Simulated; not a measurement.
**CuI: a line through an energy map**

Aim: follow the energy of CuI (F-43m, No. 216; 2 atoms in the cell) along one coordinate, equal engineering shear yz, xz and xy, with the other held at equal normal strain along x, y and z = 1.67 %.

The COD entry's cell or inner coordinates are ideal or old and differ from later refinements, so a difference from it is no clean test against experiment.

Method: DFT PBE, scalar-relativistic, plane waves, PAW.

17 further runs of the same task are left out: 17 set aside as unsound or not needed.

## 1. The structure to begin with

The structure is cubic, space group F-43m (No. 216). The conventional cell has a = 6.078 Å, b = 6.078 Å, c = 6.078 Å, α = 90.00°, β = 90.00°, γ = 90.00°. Cu (site symmetry -43m) is surrounded by 4 I at 2.63 Å. Around I (site symmetry -43m) lie 4 Cu at 2.63 Å.

Structure file:

```
Cu I
1.0
     0.00000    3.03896    3.03896
     3.03896    0.00000    3.03896
     3.03896    3.03896    0.00000
Cu I
1 1
Direct
  0.75000 0.75000 0.75000
  0.00000 0.00000 0.00000
```

This cell was relaxed beforehand with the same method: volume 28.07 Å³/atom, gap on the mesh 1.10 eV.

## 2. The scan

The energy is mapped over two homogeneous strains; x, y and z are the crystal's own axes (z along the conventional c), which in the input's Cartesian frame point along (1.00, 0.00, 0.00), (0.00, 0.00, -1.00), (0.00, 1.00, 0.00).

First coordinate, equal engineering shear yz, xz and xy: 7 values from −11.0 %. Second coordinate, equal normal strain along x, y and z: 7 values from −5.00 %.

Nothing else is relaxed (fractional coordinates fixed). Energies count from the relaxed crystal. Points are written as (first, second).

## 3. Point (−11.0 %, 1.67 %)

Input file input.yaml:

```yaml
crystal:
  lattice:
    - [0.0, 3.256854998, 3.256854998]
    - [3.256854998, 0.0, 3.256854998]
    - [2.9225692372, 2.9225692372, 0.3342857607]
  atoms:
    - { symbol: Cu, position: [0.75, 0.75, 0.75] }
    - { symbol: I, position: [0.0, 0.0, 0.0] }
basis:
  ecutwfc: 520.0
kpoints:
  mp_grid: { grid: [8, 8, 8] }
hamiltonian:
  xc: pbe
scf:
  occupations: { method: gaussian, width: 0.05 }
output:
  forces: true
  stress: true
  eigenvalues: true
```

On the command line:

```bash
$ dft run input.yaml --threads 1 --pin off --max-ram 2048MiB --backend cpu --events-out ev --progress --plain --runs-dir out
```

The program printed, shortened:

```text
Warning: RAYON_NUM_THREADS=1 ignored (pool sized by the plan → 1); use --threads N
[...]
Pseudopotentials: kind: paw
Pseudopotential: Cu, paw, valence charge 19, recommended cutoff 420 eV (normal), Cu.paw
Pseudopotential: I, paw, valence charge 17, recommended cutoff 420 eV (normal), I.paw
Functional definition: PBE
[...]
Crystal: 2 atoms, lattice volume = 58.454 Å³
Basis set: ecut = 520 eV, 1613 PW (Γ), exchange–correlation on 72×72×64 points (8 copies of the dense FFT grid, shifted against one another)
Bands: 22, of which v1, the nominal top of the filled ones, is band 18 counted from 1 (17 counted from 0)
Symmetry: 6 space group operations
Space group: R3m (ITA 160), of the structure as read, at distance tolerance 3.9e-5 Å
k-points: 65 of 512 (time reversal used)
[...]
SCF iter   1: F=—  HF=-14138.135401 eV  |F-HF|=—  |Δ(HF+E_count)|=         —  Δρ=1.33e-3  dr2=8.65e-4  ethr=1.77e-3  ⟨swp⟩=6.2  Hψ=7142  notcnv=0
[...]
SCF iter   6: F=-14138.135366 eV  HF=-14138.135366 eV  |F-HF|=4.11e-8  |Δ(HF+E_count)|=   1.29e-6  Δρ=1.30e-5  dr2=5.14e-8  ethr=2.78e-10  ⟨swp⟩=5.0  Hψ=7563  notcnv=0
[...]
SCF converged after 6 iterations
Free energy (F): -14138.135366 eV
[...]
E sigma→0 (E₀):  -14138.135366 eV
Fermi energy:    8.011940 eV
[...]
--- Forces (eV/Å), atoms counted from 1 ---
  atom   1  Cu     0.61608435     0.61608435    -0.61608435
  atom   2  I     -0.61602910    -0.61602910     0.61602910
[...]
--- Stress (GPa, compression-positive) ---
        0.919549       4.093126      -4.093126
        4.093126       0.919549      -4.093126
       -4.093126      -4.093126       0.919549
  P = ⅓ Tr σ = 0.9195 GPa (9.195 kbar)
--- Band table (eV; the first three rows and the last of 65) ---
  k-point 0: bands = ["-103.9065", "-61.3686", "-61.3002", "-61.3002", "-38.1155", "-38.1049", "-38.1049", "-38.1028", "-38.1028", "-6.3494", "3.8872", "4.0078", "4.0078", "5.7399", "5.7399", "7.3596", "7.3596", "7.4274", "8.5597", "11.8523", "11.8523", "14.0989"]
[...]
```

Wall time 9.8 s (1 thread of Arm Neoverse V1, shared host); peak memory 0.41 GiB.

Energy on the map's scale: 118 meV/atom.

## 4. Grid point (−7.3 %, 1.67 %)

input.yaml, as its differences from that of step 3:

```diff
@@ -2,5 +2,5 @@
   lattice:
-    - [0.0, 3.256854998, 3.256854998]
-    - [3.256854998, 0.0, 3.256854998]
-    - [2.9225692372, 2.9225692372, 0.3342857607]
+    - [0.0, 3.2010900552, 3.2010900552]
+    - [3.2010900552, 0.0, 3.2010900552]
+    - [2.97833418, 2.97833418, 0.2227558751]
   atoms:
```

On the command line:

```bash
$ dft run input.yaml --threads 1 --pin off --max-ram 2048MiB --backend cpu --events-out ev --progress --plain --runs-dir out
```

The program printed, shortened:

```text
Warning: RAYON_NUM_THREADS=1 ignored (pool sized by the plan → 1); use --threads N
[...]
[... 4 set-up lines as earlier in the session ...]
[...]
Crystal: 2 atoms, lattice volume = 58.755 Å³
Basis set: ecut = 520 eV, 1615 PW (Γ), exchange–correlation on 72×72×64 points (8 copies of the dense FFT grid, shifted against one another)
Bands: 22, of which v1, the nominal top of the filled ones, is band 18 counted from 1 (17 counted from 0)
[... 2 set-up lines as earlier in the session ...]
k-points: 65 of 512 (time reversal used)
[...]
SCF iter   1: F=—  HF=-14138.268461 eV  |F-HF|=—  |Δ(HF+E_count)|=         —  Δρ=1.30e-3  dr2=8.41e-4  ethr=1.77e-3  ⟨swp⟩=6.2  Hψ=7055  notcnv=0
[...]
SCF iter   6: F=-14138.268317 eV  HF=-14138.268317 eV  |F-HF|=3.97e-9  |Δ(HF+E_count)|=   3.49e-7  Δρ=1.64e-5  dr2=8.56e-8  ethr=2.78e-10  ⟨swp⟩=5.0  Hψ=7677  notcnv=0
[...]
SCF converged after 6 iterations
Free energy (F): -14138.268317 eV
[...]
E sigma→0 (E₀):  -14138.268317 eV
Fermi energy:    7.936990 eV
[...]
--- Forces (eV/Å), atoms counted from 1 ---
  atom   1  Cu     0.28486754     0.28486754    -0.28486754
  atom   2  I     -0.28480443    -0.28480443     0.28480443
[...]
--- Stress (GPa, compression-positive) ---
       -0.614211       2.355063      -2.355063
        2.355063      -0.614211      -2.355063
       -2.355063      -2.355063      -0.614211
  P = ⅓ Tr σ = -0.6142 GPa (-6.142 kbar)
--- Band table (eV; the first three rows and the last of 65) ---
  k-point 0: bands = ["-103.9089", "-61.3479", "-61.3136", "-61.3136", "-38.1972", "-38.1926", "-38.1926", "-38.1898", "-38.1898", "-6.3721", "3.9227", "3.9757", "3.9757", "5.7333", "5.7333", "7.3293", "7.3293", "7.4368", "8.4372", "11.9578", "11.9578", "13.3581"]
[...]
```

It took 10 s on 1 thread of Arm Neoverse V1, shared host; peak memory 0.41 GiB.

That is 51 meV/atom from the zero.

## 5. Grid point (−3.7 %, 1.67 %)

input.yaml, as its differences from that of step 4:

```diff
@@ -2,5 +2,5 @@
   lattice:
-    - [0.0, 3.2010900552, 3.2010900552]
-    - [3.2010900552, 0.0, 3.2010900552]
-    - [2.97833418, 2.97833418, 0.2227558751]
+    - [0.0, 3.1454770604, 3.1454770604]
+    - [3.1454770604, 0.0, 3.1454770604]
+    - [3.0339471748, 3.0339471748, 0.1115298856]
   atoms:
```

On the command line:

```bash
$ dft run input.yaml --threads 1 --pin off --max-ram 2048MiB --backend cpu --events-out ev --progress --plain --runs-dir out
```

The program printed, shortened:

```text
Warning: RAYON_NUM_THREADS=1 ignored (pool sized by the plan → 1); use --threads N
[...]
[... 4 set-up lines as earlier in the session ...]
[...]
Crystal: 2 atoms, lattice volume = 58.932 Å³
Basis set: ecut = 520 eV, 1573 PW (Γ), exchange–correlation on 72×72×64 points (8 copies of the dense FFT grid, shifted against one another)
Bands: 22, of which v1, the nominal top of the filled ones, is band 18 counted from 1 (17 counted from 0)
[... 2 set-up lines as earlier in the session ...]
k-points: 65 of 512 (time reversal used)
[...]
SCF iter   1: F=—  HF=-14138.335576 eV  |F-HF|=—  |Δ(HF+E_count)|=         —  Δρ=1.39e-3  dr2=9.70e-4  ethr=1.77e-3  ⟨swp⟩=6.2  Hψ=7054  notcnv=0
[...]
SCF iter   6: F=-14138.335436 eV  HF=-14138.335436 eV  |F-HF|=4.23e-8  |Δ(HF+E_count)|=   4.75e-7  Δρ=7.80e-6  dr2=2.11e-8  ethr=2.78e-10  ⟨swp⟩=5.0  Hψ=7650  notcnv=0
[...]
SCF converged after 6 iterations
Free energy (F): -14138.335436 eV
[...]
E sigma→0 (E₀):  -14138.335436 eV
Fermi energy:    7.887433 eV
[...]
--- Forces (eV/Å), atoms counted from 1 ---
  atom   1  Cu     0.09681354     0.09681354    -0.09681354
  atom   2  I     -0.09678423    -0.09678423     0.09678423
[...]
--- Stress (GPa, compression-positive) ---
       -1.435529       1.040588      -1.040588
        1.040588      -1.435529      -1.040588
       -1.040588      -1.040588      -1.435529
  P = ⅓ Tr σ = -1.4355 GPa (-14.355 kbar)
--- Band table (eV; the first three rows and the last of 65) ---
  k-point 0: bands = ["-103.9139", "-61.3382", "-61.3257", "-61.3257", "-38.2452", "-38.2439", "-38.2439", "-38.2406", "-38.2406", "-6.3854", "3.9423", "3.9531", "3.9531", "5.7275", "5.7275", "7.3270", "7.3270", "7.4151", "8.3598", "12.1025", "12.1025", "12.7539"]
[...]
```

Run time: 12 s. Hardware: 1 thread of Arm Neoverse V1, shared host; peak memory 0.41 GiB.

That is 18 meV/atom from the zero.

## 6. Point (3.7 %, 1.67 %)

input.yaml, as its differences from that of step 5:

```diff
@@ -2,5 +2,5 @@
   lattice:
-    - [0.0, 3.1454770604, 3.1454770604]
-    - [3.1454770604, 0.0, 3.1454770604]
-    - [3.0339471748, 3.0339471748, 0.1115298856]
+    - [0.0, 3.0339471748, 3.0339471748]
+    - [3.0339471748, 0.0, 3.0339471748]
+    - [3.1454770604, 3.1454770604, -0.1115298856]
   atoms:
```

On the command line:

```bash
$ dft run input.yaml --threads 1 --pin off --max-ram 2048MiB --backend cpu --events-out ev --progress --plain --runs-dir out
```

The program printed, shortened:

```text
Warning: RAYON_NUM_THREADS=1 ignored (pool sized by the plan → 1); use --threads N
[...]
[... 4 set-up lines as earlier in the session ...]
[...]
Crystal: 2 atoms, lattice volume = 58.934 Å³
Basis set: ecut = 520 eV, 1555 PW (Γ), exchange–correlation on 64×64×72 points (8 copies of the dense FFT grid, shifted against one another)
Bands: 22, of which v1, the nominal top of the filled ones, is band 18 counted from 1 (17 counted from 0)
[... 2 set-up lines as earlier in the session ...]
k-points: 65 of 512 (time reversal used)
[...]
SCF iter   1: F=—  HF=-14138.338363 eV  |F-HF|=—  |Δ(HF+E_count)|=         —  Δρ=1.40e-3  dr2=9.83e-4  ethr=1.77e-3  ⟨swp⟩=6.2  Hψ=7037  notcnv=0
[...]
SCF iter   6: F=-14138.338192 eV  HF=-14138.338192 eV  |F-HF|=4.60e-8  |Δ(HF+E_count)|=   4.99e-7  Δρ=7.63e-6  dr2=2.08e-8  ethr=2.78e-10  ⟨swp⟩=5.0  Hψ=7682  notcnv=0
[...]
SCF converged after 6 iterations
Free energy (F): -14138.338192 eV
[...]
E sigma→0 (E₀):  -14138.338192 eV
Fermi energy:    7.881829 eV
[...]
--- Forces (eV/Å), atoms counted from 1 ---
  atom   1  Cu    -0.04217326    -0.04217326     0.04217326
  atom   2  I      0.04214767     0.04214767    -0.04214767
[...]
--- Stress (GPa, compression-positive) ---
       -1.463681      -0.865720       0.865720
       -0.865720      -1.463681       0.865720
        0.865720       0.865720      -1.463681
  P = ⅓ Tr σ = -1.4637 GPa (-14.637 kbar)
--- Band table (eV; the first three rows and the last of 65) ---
  k-point 0: bands = ["-103.9123", "-61.3303", "-61.3303", "-61.3245", "-38.2449", "-38.2449", "-38.2449", "-38.2409", "-38.2409", "-6.3855", "3.9345", "3.9584", "3.9584", "5.7286", "5.7286", "7.2597", "7.4083", "7.4083", "8.3535", "11.9514", "12.5031", "12.5031"]
[...]
```

Wall time 13 s (1 thread of Arm Neoverse V1, shared host); peak memory 0.41 GiB.

That is 16 meV/atom from the zero.

## 7. Grid point (7.3 %, 1.67 %)

input.yaml, as its differences from that of step 6:

```diff
@@ -2,5 +2,5 @@
   lattice:
-    - [0.0, 3.0339471748, 3.0339471748]
-    - [3.0339471748, 0.0, 3.0339471748]
-    - [3.1454770604, 3.1454770604, -0.1115298856]
+    - [0.0, 2.97833418, 2.97833418]
+    - [2.97833418, 0.0, 2.97833418]
+    - [3.2010900552, 3.2010900552, -0.2227558751]
   atoms:
```

On the command line:

```bash
$ dft run input.yaml --threads 1 --pin off --max-ram 2048MiB --backend cpu --events-out ev --progress --plain --runs-dir out
```

The program printed, shortened:

```text
Warning: RAYON_NUM_THREADS=1 ignored (pool sized by the plan → 1); use --threads N
[...]
[... 4 set-up lines as earlier in the session ...]
[...]
Crystal: 2 atoms, lattice volume = 58.766 Å³
Basis set: ecut = 520 eV, 1593 PW (Γ), exchange–correlation on 64×64×72 points (8 copies of the dense FFT grid, shifted against one another)
Bands: 22, of which v1, the nominal top of the filled ones, is band 18 counted from 1 (17 counted from 0)
[... 2 set-up lines as earlier in the session ...]
k-points: 65 of 512 (time reversal used)
[...]
SCF iter   1: F=—  HF=-14138.291137 eV  |F-HF|=—  |Δ(HF+E_count)|=         —  Δρ=1.29e-3  dr2=8.31e-4  ethr=1.77e-3  ⟨swp⟩=6.2  Hψ=7056  notcnv=0
[...]
SCF iter   6: F=-14138.291003 eV  HF=-14138.291003 eV  |F-HF|=2.35e-8  |Δ(HF+E_count)|=   5.38e-7  Δρ=1.64e-5  dr2=8.64e-8  ethr=2.78e-10  ⟨swp⟩=5.0  Hψ=7706  notcnv=0
[...]
SCF converged after 6 iterations
Free energy (F): -14138.291003 eV
[...]
E sigma→0 (E₀):  -14138.291003 eV
Fermi energy:    7.944757 eV
[...]
--- Forces (eV/Å), atoms counted from 1 ---
  atom   1  Cu    -0.05678495    -0.05678495     0.05678495
  atom   2  I      0.05674803     0.05674803    -0.05674803
[...]
--- Stress (GPa, compression-positive) ---
       -0.841129      -1.625569       1.625569
       -1.625569      -0.841129       1.625569
        1.625569       1.625569      -0.841129
  P = ⅓ Tr σ = -0.8411 GPa (-8.411 kbar)
--- Band table (eV; the first three rows and the last of 65) ---
  k-point 0: bands = ["-103.8970", "-61.3153", "-61.3153", "-61.3083", "-38.1991", "-38.1985", "-38.1985", "-38.1926", "-38.1926", "-6.3725", "3.9101", "3.9932", "3.9932", "5.7420", "5.7420", "7.1566", "7.4949", "7.4949", "8.3927", "11.7523", "12.7553", "12.7553"]
[...]
```

Wall time 12 s (1 thread of Arm Neoverse V1, shared host); peak memory 0.41 GiB.

That is 40 meV/atom from the zero.

## 8. What came out

```
equal engineering shear yz, xz and xy (%)  step  energy (meV/atom)  slope (meV/atom per %)  pressure (GPa)  band gap on the k-mesh (eV)  largest force on an atom (eV/Å)
                                    −11.0     3                118                   −23.7            0.92                         1.10                             1.07
                                     −7.3     4                 51                   −13.1           −0.61                         1.00                             0.49
                                     −3.7     5                 18                    −5.6           −1.44                         0.94                             0.17
                                      0.0     –                  8                     0.0           −1.69                         0.98                             0.00
                                      3.7     6                 16                     4.5           −1.46                         0.94                             0.07
                                      7.3     7                 40                     8.4           −0.84                         0.90                             0.10
                                     11.0     –                 77                    12.0            0.14                         0.82                             0.11
```

Energies count from the relaxed crystal. Rows without a step come from runs not printed here or follow by symmetry. Slopes come from the forces (and the stress, where the cell changes), not from differences of energies.

What this shows: The lowest point of the line is at 0.0 %, 8 meV/atom from the zero. Energies and slopes round the minimum, fitted together, put the minimum at 0.00 %, with a curvature of about 1.3 meV/atom per %². Divided by the reference volume, that is a stiffness of about 77 GPa for this pattern of strain, with the ions clamped. The well is lopsided: two grid steps out, the energy rises by 43 meV/atom towards smaller values and 32 meV/atom towards larger ones. The highest point computed, at −11.0 %, lies 110 meV/atom above the lowest. This is one cut through a surface in two coordinates; the map's lowest point lies off it. Spin-orbit coupling is left out, which matters for the bands of I.

These are semilocal Kohn-Sham gaps, which aren't the measured quantity. Such gaps usually fall short of the measured ones; spin-orbit coupling, left out here, narrows gaps with I, so the two errors partly cancel.
